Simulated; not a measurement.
Run this with the Python package of the program (0.2.0) and show what comes out.

`opt_alclfi.py`
```python
"""Minimum-energy structure of AlClFI."""

import itertools

import dft as az
from ase.data import atomic_numbers, covalent_radii
import numpy as np

geometry_ang = [
    ("F", (0.5435, 0.7195, 1.7296)),
    ("Al", (0.0707, -0.0087, 0.1443)),
    ("Cl", (1.057, -1.8659, -0.4945)),
    ("I", (-1.6156, 1.0948, -1.3997)),
]
mol = az.Crystal.molecule()
for symbol, xyz in geometry_ang:
    mol = mol.atom(symbol, xyz)

calc = (
    mol.calculation()
    .basis(gaussian="def2-SVP")
    .functional("hf")
)
symbols = [site.symbol for site in mol.cartesian_sites]
start = np.array([site.position_ang for site in mol.cartesian_sites], dtype=float)
def progress(event):
    if event["event"] == "relax_step":
        row = event["data"]
        print(f"step {row['step']:3d}  E = {row['lagrangian_ev']:.6f} eV  largest force component {row['allowed_force_max_ev_ang']:.4f} eV/A")


report = calc.relax(force_tolerance=0.01).session().plan().execute(on_event=progress).report
end = np.array(report["positions_ang"])

print(f"E = {report['free_energy_ev']:.6f} eV = {report['free_energy_ev'] / 27.211386246:.7f} Ha")
print("converged:", report["converged"], " doubts:", report["published_state_doubts"] or "none")

# pairs closer than 1.2 times the sum of covalent radii, before or after
radius = [covalent_radii[atomic_numbers[s]] for s in symbols]
span = lambda where, i, j: np.linalg.norm(where[i] - where[j])
bonded = [(i, j) for i, j in itertools.combinations(range(len(symbols)), 2) if min(span(start, i, j), span(end, i, j)) < 1.2 * (radius[i] + radius[j])]
print("pair        before    after (A)")
for i, j in bonded:
    print(f"{symbols[i]}{i}-{symbols[j]}{j}".ljust(10), f"{span(start, i, j):8.4f} {span(end, i, j):8.4f}")

charges = report["charge_distribution"]
print("dipole moment", round(4.803205 * float(np.linalg.norm(charges["dipole_moment_e_ang"])), 3), "D")
print("Mulliken:", [(s, round(q, 3)) for s, q in zip(symbols, charges["mulliken_charges_e"])])
```

```console
$ python opt_alclfi.py
step   1  E = -29861.832454 eV  largest force component 3.5026 eV/A
step   2  E = -29862.285750 eV  largest force component 2.3857 eV/A
step   3  E = -29862.398484 eV  largest force component 0.3043 eV/A
step   4  E = -29862.409661 eV  largest force component 0.1526 eV/A
step   5  E = -29862.413919 eV  largest force component 0.0187 eV/A
step   6  E = -29862.413959 eV  largest force component 0.0008 eV/A
E = -29862.413959 eV = -1097.4234715 Ha
converged: True  doubts: none
pair        before    after (A)
F0-Al1       1.8075   1.6392
Al1-Cl2      2.1977   2.0773
Al1-I3       2.5388   2.4448
dipole moment 0.75 D
Mulliken: [('F', -0.518), ('Al', 1.178), ('Cl', -0.338), ('I', -0.322)]
```

What to keep in mind:
- Total energies depend on the basis set; only differences at equal settings carry meaning.
- The end point is the stationary point reached from this start; no frequency run checks that it is a minimum, and the basis set is modest.
- def2 sets replace the cores of elements past krypton by effective core potentials.
- Wall time of the script: 9.6 s on 1 thread of Arm Neoverse V2 (shared host), peak memory 0.22 GiB.

(Lines on the test bed's own set-up are left out of the output.)
